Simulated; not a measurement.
# GeH₄Se: a reaction over two bond lengths

Program: an electronic-structure code. Level of theory: RKS B3LYP-D4/def2-SVP. These are calculated values, not measurements.

## 1. The part GeH4Se alone

input.yaml

```yaml
crystal:
  periodic: [false, false, false]
  atoms:
    - { symbol: Ge, position_ang: [1.167695, 0.299797, 0.102877] }
    - { symbol: H, position_ang: [0.096577, 0.161556, -1.157797] }
    - { symbol: Se, position_ang: [-1.504529, -0.873733, -0.582758] }
    - { symbol: H, position_ang: [0.658008, 1.0417, 1.387777] }
    - { symbol: H, position_ang: [1.682601, -1.096715, 0.596713] }
    - { symbol: H, position_ang: [-2.100352, 0.467495, -0.346811] }
basis:
  gaussian: { orbitals: def2-SVP }
hamiltonian:
  xc: { name: B3LYP }
  dispersion: d4
output:
  forces: true
relax:
  f_tol: 0.02
  max_steps: 120
  constraints: [{ distance: [0, 1] }, { distance: [0, 2] }, { distance: [1, 2] }]
  escape_saddle: false
```

Command:

```console
$ dft run input.yaml --threads 1 --pin off --max-ram 2560MiB --backend cpu --events-out ev --progress --plain --runs-dir out
```

What time and memory should one allow on 1 thread of Arm Neoverse N1, shared host?

About 31 s, with a peak of 0.18 GiB.
